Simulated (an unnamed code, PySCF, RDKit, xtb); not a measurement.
# CH5NSSn: ranking a sample of isomers, part 2 of 2

A sample of isomers of CH5NSSn is drawn. Aim: find which of them has the lowest free energy at 298.15 K, then its properties. The sample is small against all isomers, and the most stable one of this formula need not be in it.

xtb, the unnamed code and PySCF; isolated molecules. Earlier steps stand in the parts before.

## (12) c966c at CCSD(T)/def2-SVP

Input file input.yaml:

```yaml
basis:
  gaussian: {orbitals: def2-SVP}
crystal:
  periodic: [false, false, false]
  atoms:
    - symbol: C
      position_ang: [-2.460633, 1.792779, 0.131574]
    - symbol: "N"
      position_ang: [-0.396996, -0.625149, 0.225279]
    - symbol: S
      position_ang: [-2.390941, 1.335335, -1.625417]
    - symbol: Sn
      position_ang: [-0.815400, -0.552730, -1.762008]
    - symbol: H
      position_ang: [-3.157324, 2.637799, 0.223427]
    - symbol: H
      position_ang: [-2.837276, 0.965727, 0.751537]
    - symbol: H
      position_ang: [-1.477444, 2.113506, 0.506678]
    - symbol: H
      position_ang: [-0.773965, -0.027925, 0.953807]
    - symbol: H
      position_ang: [0.249856, -1.305382, 0.611379]
correlation: {method: ccsd_t, frozen_orbitals: {"N": 1, H: 0, S: 5, C: 1, Sn: 4}}
```

Command:

```console
dft run input.yaml --threads 2 --pin off --max-ram 5220MiB --events-out events.jsonl --progress --plain --runs-dir runs
```

The log of the run (excerpt; [...] marks lines left out):

```text
Warning: RAYON_NUM_THREADS=2 ignored (pool sized by the plan → 2); use --threads N
Functional definition: HF
  name "HF"
[...]
1055 factors; integrals over basis functions are off by at most 1.1e-3 eV
[...]
mean field -19209.69043361 eV, -705.9431026393 hartree, gradient 6.1e-6 eV, S^2 0.000000; 0 other end points of the search recorded, 0 dependent functions left out
11 core orbitals not correlated: weight in the atoms' cores, before any rotation towards them, 1.000 or more for the frozen orbitals, at most 0.000 for the correlated occupied ones
reference -19209.69043361 eV, -705.9431026393 hartree; 17, 17 occupied and 69, 69 virtual orbitals, 1055 factors
second order -14.80251642 eV of doubles, -0.00000000 eV of singles
cycle   1  -15.50929157 eV  change   -7.1e-1 eV  update   1.1e-1
[...]
cycle  10  -16.07143502 eV  change    2.2e-5 eV  update   2.8e-5
perturbative correction -0.53628124 eV, -0.0197079720 hartree
Total energy: -19226.29814987 eV, -706.5534249548 hartree
```

Wall time 7.2 s (2 threads of Arm Neoverse V2, shared host).

## (13) The ranking

Energies in kcal/mol from c966c; G adds the thermal terms to the CCSD(T)/def2-SVP + MP2/def2-TZVPP - MP2/def2-SVP energy. The columns left of the relaxed level are at the tight-binding geometries.

```tsv
label	SMILES	spin	GFN2-xTB	HF/STO-3G	r2SCAN-D4/def2-SVP	PBE0-D4/def2-SVP	HF/def2-SVP	MP2/def2-SVP	CCSD(T)/def2-SVP + MP2/def2-TZVPP - MP2/def2-SVP	G	share at equilibrium	T1
c966c	C[S][Sn][NH2]	singlet	0.0	0.0	0.0	0.0	0.0	0.0	0.0	0.0	94.8 %	0.015
c857b	C[NH][Sn][SH]	singlet	-5.8	-1.0	0.2	-0.3	-1.0	-0.4	2.6	1.9	4.0 %	0.017
c857c	C[NH][Sn][SH]	singlet	-5.1	-1.4	0.6	0.2	-1.5	0.2	3.2	2.6	1.2 %	0.016
```

Lowest found: c966c, `C[S][Sn][NH2]`, a singlet of point group Cs. Bond lengths: C1–S3 1.817 Å, N2–Sn4 2.032 Å, S3–Sn4 2.463 Å, C1–H5 1.099 Å, C1–H6 1.100 Å, C1–H7 1.100 Å, N2–H8 1.015 Å, N2–H9 1.015 Å. Some angles: C1–S3–Sn4 105.7°, N2–Sn4–S3 96.0°, S3–C1–H5 107.4°, S3–C1–H6 111.6°, S3–C1–H7 111.6°, Sn4–N2–H8 127.2°, Sn4–N2–H9 121.8°, H5–C1–H6 108.3°, H5–C1–H7 108.3°, H6–C1–H7 109.5°.

```xyz
9

C    -2.4606    1.7928    0.1316
N    -0.3970   -0.6251    0.2253
S    -2.3909    1.3353   -1.6254
Sn   -0.8154   -0.5527   -1.7620
H    -3.1573    2.6378    0.2234
H    -2.8373    0.9657    0.7515
H    -1.4774    2.1135    0.5067
H    -0.7740   -0.0279    0.9538
H     0.2499   -1.3054    0.6114
```

## (14) Density, orbitals and dipole (PBE0/def2-TZVPD)

Input file input.yaml:

```yaml
crystal:
  periodic: [false, false, false]
  atoms:
    - {symbol: C, position_ang: [-2.460633, 1.792779, 0.131574]}
    - {symbol: "N", position_ang: [-0.396996, -0.625149, 0.225279]}
    - {symbol: S, position_ang: [-2.390941, 1.335335, -1.625417]}
    - {symbol: Sn, position_ang: [-0.815400, -0.552730, -1.762008]}
    - {symbol: H, position_ang: [-3.157324, 2.637799, 0.223427]}
    - {symbol: H, position_ang: [-2.837276, 0.965727, 0.751537]}
    - {symbol: H, position_ang: [-1.477444, 2.113506, 0.506678]}
    - {symbol: H, position_ang: [-0.773965, -0.027925, 0.953807]}
    - {symbol: H, position_ang: [0.249856, -1.305382, 0.611379]}
basis:
  gaussian:
    orbitals: def2-TZVPD
total_charge: 0
hamiltonian:
  xc: pbe0
output: {forces: true, orbitals: {seedname: orbitals}}
```

Command:

```console
dft run input.yaml --threads 2 --pin off --max-ram 5220MiB --events-out events.jsonl --progress --plain --runs-dir runs
```

The log of the run (excerpt; [...] marks lines left out):

```text
Warning: RAYON_NUM_THREADS=2 ignored (pool sized by the plan → 2); use --threads N
[... 2 set-up lines as earlier in the session ...]
[...]
1411 factors; their error is unknown
[...]
mean field -19271.54111419 eV, -708.2160732269 hartree, gradient 5.1e-5 eV, S^2 0.000000; 0 other end points of the search recorded, 0 dependent functions left out
[...]
reference -19271.54115679 eV, -708.2160747924 hartree; 28, 28 occupied and 193, 193 virtual orbitals, 1411 factors
[...]
Atom 4 at    -3.157324     2.637799     0.223427 Å, force     0.182512    -0.224020    -0.035104 eV/Å
Atom 5 at    -2.837276     0.965727     0.751537 Å, force     0.084630     0.216266    -0.203306 eV/Å
Atom 6 at    -1.477444     2.113506     0.506678 Å, force    -0.263686    -0.077725    -0.140720 eV/Å
Atom 7 at    -0.773965    -0.027925     0.953807 Å, force     0.103510    -0.167832    -0.221663 eV/Å
Atom 8 at     0.249856    -1.305382     0.611379 Å, force    -0.176212     0.182978    -0.112867 eV/Å
Dipole moment:     0.226156    -0.194149     0.341837 e Å
```

It took 7.2 s on 2 threads of Arm Neoverse V2, shared host; peak memory 0.63 GiB.

## (15) Frequencies after a tight-binding relaxation (GFN2-xTB)

Input file start.xyz:

```xyz
9
c966c
C     -2.460633     1.792779     0.131574
N     -0.396996    -0.625149     0.225279
S     -2.390941     1.335335    -1.625417
Sn    -0.815400    -0.552730    -1.762008
H     -3.157324     2.637799     0.223427
H     -2.837276     0.965727     0.751537
H     -1.477444     2.113506     0.506678
H     -0.773965    -0.027925     0.953807
H      0.249856    -1.305382     0.611379
```

Command:

```console
xtb start.xyz --gfn 2 --ohess tight
```

The log of the run (excerpt; [...] marks lines left out):

```text
[...]
         ::                     SUMMARY                     ::
         :::::::::::::::::::::::::::::::::::::::::::::::::::::
         :: total energy             -13.009839038045 Eh    ::
         :: gradient norm              0.000140628743 Eh/a0 ::
         :: HOMO-LUMO gap              2.905566174140 eV    ::
         ::.................................................::
         :: SCC energy               -13.112432363880 Eh    ::
         :: -> isotropic ES            0.018255791884 Eh    ::
         :: -> anisotropic ES          0.003563982534 Eh    ::
         :: -> anisotropic XC          0.006253117126 Eh    ::
         :: -> dispersion             -0.006176369104 Eh    ::
         :: repulsion energy           0.102593325835 Eh    ::
         :: add. restraining           0.000000000000 Eh    ::
         :: total charge              -0.000000000000 e     ::
         :::::::::::::::::::::::::::::::::::::::::::::::::::::
[...]
          | TOTAL ENERGY              -13.009839038049 Eh   |
          | TOTAL ENTHALPY            -12.940329997855 Eh   |
          | TOTAL FREE ENERGY         -12.981401922303 Eh   |
          | GRADIENT NORM               0.000140623867 Eh/α |
[...]
```

## (16) Electronic excitations (TD-CAM-B3LYP/def2-SVPD)

An in-house driver calls PySCF's response routines at TD-CAM-B3LYP/def2-SVPD; it has no typed input.

The log of the run:

```text
coarse grid: 37008 points
cycle   1  E = -705.5862551279  dE = -2.055e+01  |g| = 2.889e+00  |ddm| = 1.218e+01
cycle   2  E = -644.1330898209  dE =  6.145e+01  |g| = 1.000e+01  |ddm| = 4.599e+01
cycle   3  E = -707.9806708759  dE = -6.385e+01  |g| = 7.918e-01  |ddm| = 4.466e+01
cycle   4  E = -707.9476453662  dE =  3.303e-02  |g| = 7.973e-01  |ddm| = 2.778e+00
cycle   5  E = -708.1547719470  dE = -2.071e-01  |g| = 1.148e-01  |ddm| = 1.086e+00
cycle   6  E = -708.1572614413  dE = -2.489e-03  |g| = 8.359e-02  |ddm| = 2.087e-01
cycle   7  E = -708.1589476868  dE = -1.686e-03  |g| = 1.298e-02  |ddm| = 9.543e-02
cycle   8  E = -708.1590143201  dE = -6.663e-05  |g| = 4.850e-03  |ddm| = 2.296e-02
cycle   9  E = -708.1590292357  dE = -1.492e-05  |g| = 2.261e-03  |ddm| = 1.530e-02
cycle  10  E = -708.1590322299  dE = -2.994e-06  |g| = 5.139e-04  |ddm| = 6.549e-03
final grid: 74856 points
cycle  11  E = -708.1590163448  dE = -1.400e-07  |g| = 4.444e-04  |ddm| = 3.177e-03
cycle  12  E = -708.1590163614  dE = -1.654e-08  |g| = 4.613e-04  |ddm| = 1.405e-03
cycle  13  E = -708.1590164213  dE = -5.992e-08  |g| = 5.163e-05  |ddm| = 6.309e-04
cycle  14  E = -708.1590164233  dE = -2.063e-09  |g| = 4.073e-05  |ddm| = 1.360e-04
cycle  15  E = -708.1590164243  dE = -9.892e-10  |g| = 1.321e-05  |ddm| = 1.245e-04
converged SCF energy = -708.1590164243

Static polarisability (au): isotropic 88.337, principal 66.247 88.399 110.366

Singlet excitations
state   eV       nm        f      main configurations
  1   3.9463    314.2   0.03056   H-1->L 0.99
  2   4.2369    292.6   0.03196   H->L 0.94
  3   5.2471    236.3   0.00700   H->L+1 0.88
  4   5.3152    233.3   0.02284   H-2->L 0.85
  5   5.5338    224.0   0.00050   H->L+2 0.63, H-3->L 0.29
  6   5.6111    221.0   0.17736   H-1->L+1 0.80
  7   5.6698    218.7   0.04257   H-3->L 0.67, H->L+2 0.27
  8   6.1118    202.9   0.00899   H-2->L+1 0.85

Triplet excitations (Tamm-Dancoff, eV): 3.0450 3.5117 4.1474
```

The roots found:

```tsv
excited state	energy (eV)	strength
1	3.946	0.0306
2	4.237	0.0320
3	5.247	0.0070
4	5.315	0.0228
5	5.534	0.0005
6	5.611	0.1774
7	5.670	0.0426
8	6.112	0.0090
```

## (17) The cation at the same geometry (PBE0/def2-TZVPD)

Changes to input.yaml since step 14:

```diff
@@ -1 +1,4 @@
+basis:
+  gaussian:
+    orbitals: def2-TZVPD
 crystal:
@@ -12,8 +15,7 @@
     - {symbol: H, position_ang: [0.249856, -1.305382, 0.611379]}
-basis:
-  gaussian:
-    orbitals: def2-TZVPD
-total_charge: 0
+total_charge: 1
+magnetization:
+  spin_polarized: true
+  initial_magnetization: 1
 hamiltonian:
-  xc: pbe0
-output: {forces: true, orbitals: {seedname: orbitals}}
+  xc: {name: PBE0}
```

Command:

```console
dft run input.yaml --threads 2 --pin off --max-ram 5220MiB --events-out events.jsonl --progress --plain --runs-dir runs
```

The log of the run (excerpt; [...] marks lines left out):

```text
Warning: RAYON_NUM_THREADS=2 ignored (pool sized by the plan → 2); use --threads N
[... 2 set-up lines as earlier in the session ...]
[...]
1411 factors; their error is unknown
[...]
mean field -19263.05384081 eV, -707.9041716831 hartree, gradient 8.6e-6 eV, S^2 0.776980; 5 other end points of the search recorded, 0 dependent functions left out
reference -19263.05387917 eV, -707.9041730926 hartree; 28, 27 occupied and 193, 194 virtual orbitals, 1411 factors
Total energy: -19263.05387917 eV, -707.9041730926 hartree
```

Run time: 41 s. Hardware: 2 threads of Arm Neoverse V2, shared host; peak memory 1.1 GiB.

Difference from the parent: 8.49 eV.

## (18) The anion at the same geometry (PBE0/def2-TZVPD)

Input file input.yaml:

```yaml
crystal:
  periodic: [false, false, false]
  atoms:
    - symbol: C
      position_ang: [-2.460633, 1.792779, 0.131574]
    - symbol: "N"
      position_ang: [-0.396996, -0.625149, 0.225279]
    - symbol: S
      position_ang: [-2.390941, 1.335335, -1.625417]
    - symbol: Sn
      position_ang: [-0.815400, -0.552730, -1.762008]
    - symbol: H
      position_ang: [-3.157324, 2.637799, 0.223427]
    - symbol: H
      position_ang: [-2.837276, 0.965727, 0.751537]
    - symbol: H
      position_ang: [-1.477444, 2.113506, 0.506678]
    - symbol: H
      position_ang: [-0.773965, -0.027925, 0.953807]
    - symbol: H
      position_ang: [0.249856, -1.305382, 0.611379]
basis:
  gaussian:
    orbitals: def2-TZVPD
total_charge: -1
magnetization:
  spin_polarized: true
  initial_magnetization: 1
hamiltonian:
  xc: {name: PBE0}
scf:
  lower_state_search: "off"
```

Command:

```console
dft run input.yaml --threads 2 --pin off --max-ram 5220MiB --events-out events.jsonl --progress --plain --runs-dir runs
```

The log of the run (excerpt; [...] marks lines left out):

```text
Warning: RAYON_NUM_THREADS=2 ignored (pool sized by the plan → 2); use --threads N
[... 2 set-up lines as earlier in the session ...]
[...]
1411 factors; their error is unknown
[...]
mean field -19271.76517614 eV, -708.2243073515 hartree, gradient 8.1e-6 eV, S^2 0.755229; 0 other end points of the search recorded, 0 dependent functions left out
reference -19271.76521616 eV, -708.2243088221 hartree; 29, 28 occupied and 192, 193 virtual orbitals, 1411 factors
Total energy: -19271.76521616 eV, -708.2243088221 hartree
Checks for a lower state left out: stability, starts, cluster_reference, orbital_swaps, neighbouring_geometries, increment
```

It took 6.9 s on 2 threads of Arm Neoverse V2, shared host; peak memory 0.71 GiB.

Parent less the species with the added electron: 0.22 eV.

## (19) The triplet at the same geometry (PBE0/def2-TZVPD)

Input file input.yaml:

```yaml
crystal:
  periodic: [false, false, false]
  atoms:
    - {symbol: C, position_ang: [-2.460633, 1.792779, 0.131574]}
    - {symbol: N, position_ang: [-0.396996, -0.625149, 0.225279]}
    - {symbol: S, position_ang: [-2.390941, 1.335335, -1.625417]}
    - {symbol: Sn, position_ang: [-0.815400, -0.552730, -1.762008]}
    - {symbol: H, position_ang: [-3.157324, 2.637799, 0.223427]}
    - {symbol: H, position_ang: [-2.837276, 0.965727, 0.751537]}
    - {symbol: H, position_ang: [-1.477444, 2.113506, 0.506678]}
    - {symbol: H, position_ang: [-0.773965, -0.027925, 0.953807]}
    - {symbol: H, position_ang: [0.249856, -1.305382, 0.611379]}
basis:
  gaussian: {orbitals: def2-TZVPD}
hamiltonian: {xc: {name: PBE0}}
magnetization: {spin_polarized: true, initial_magnetization: 2}
```

Command:

```console
dft run input.yaml --threads 2 --pin off --max-ram 5220MiB --events-out events.jsonl --progress --plain --runs-dir runs
```

The log of the run (excerpt; [...] marks lines left out):

```text
Warning: RAYON_NUM_THREADS=2 ignored (pool sized by the plan → 2); use --threads N
[... 2 set-up lines as earlier in the session ...]
[...]
1411 factors; their error is unknown
[...]
mean field -19268.51896080 eV, -708.1050111381 hartree, gradient 1.2e-5 eV, S^2 2.006512; 5 other end points of the search recorded, 0 dependent functions left out
reference -19268.51900129 eV, -708.1050126263 hartree; 29, 27 occupied and 192, 194 virtual orbitals, 1411 factors
Total energy: -19268.51900129 eV, -708.1050126263 hartree
```

Wall time 32 s (2 threads of Arm Neoverse V2, shared host); peak memory 1.1 GiB.

It lies 3.02 eV above the singlet.

## (20) What came out

The summary covers parts 1 to 2.

| quantity | value |
| --- | --- |
| lowest structure found | C[S][Sn][NH2], singlet, Cs |
| next finalist | C[NH][Sn][SH], singlet, 1.9 kcal/mol higher in G |
| share at equilibrium, among the finalists | 94.8 % |
| funnel | 39 starts, 36 minima at GFN2-xTB, 12 screening runs, 1 rescued, 4 relaxed, 3 ranked |
| harmonic wavenumbers, lowest and highest (PBE0-D4/def2-SVP) | 87 and 3706 cm⁻¹ |
| rotational constants, same geometry | 0.1771, 0.06458, 0.04776 cm⁻¹ |
| dipole moment (PBE0/def2-TZVPD) | 2.18 D |
| HOMO energy (PBE0/def2-TZVPD) | -6.65 eV |
| LUMO energy (PBE0/def2-TZVPD) | -1.81 eV |
| HOMO–LUMO gap (PBE0/def2-TZVPD) | 4.84 eV |
| lowest excitation (TD-CAM-B3LYP/def2-SVPD) | 3.95 eV (f = 0.031) |
| strongest of the states computed, same level | 5.61 eV (f = 0.177) |
| lowest triplet excitation, same level, Tamm-Dancoff | 3.04 eV |
| vertical ionisation energy | 8.49 eV |
| vertical electron affinity | 0.22 eV |
| vertical triplet less singlet | +3.02 eV |

What this shows: The lowest structure found is `C[S][Sn][NH2]`. The margin, 1.9 kcal/mol, is modest. r2SCAN-D4/def2-SVP already puts its bonding pattern lowest among the structures in one piece; GFN2-xTB, PBE0-D4/def2-SVP and MP2/def2-SVP favour the singlet C[NH][Sn][SH]; HF/STO-3G and HF/def2-SVP favour the singlet C[NH][Sn][SH]. Spin-orbit coupling, which matters for elements this heavy, is left out. 8 minima inside the window were never screened. The search is not exhaustive (a finite list of starts, one conformer a finalist), so a lower isomer can't be ruled out. Only 12 drawn patterns were tried, so whole families of isomers are missing, and the result ranks this sample alone.
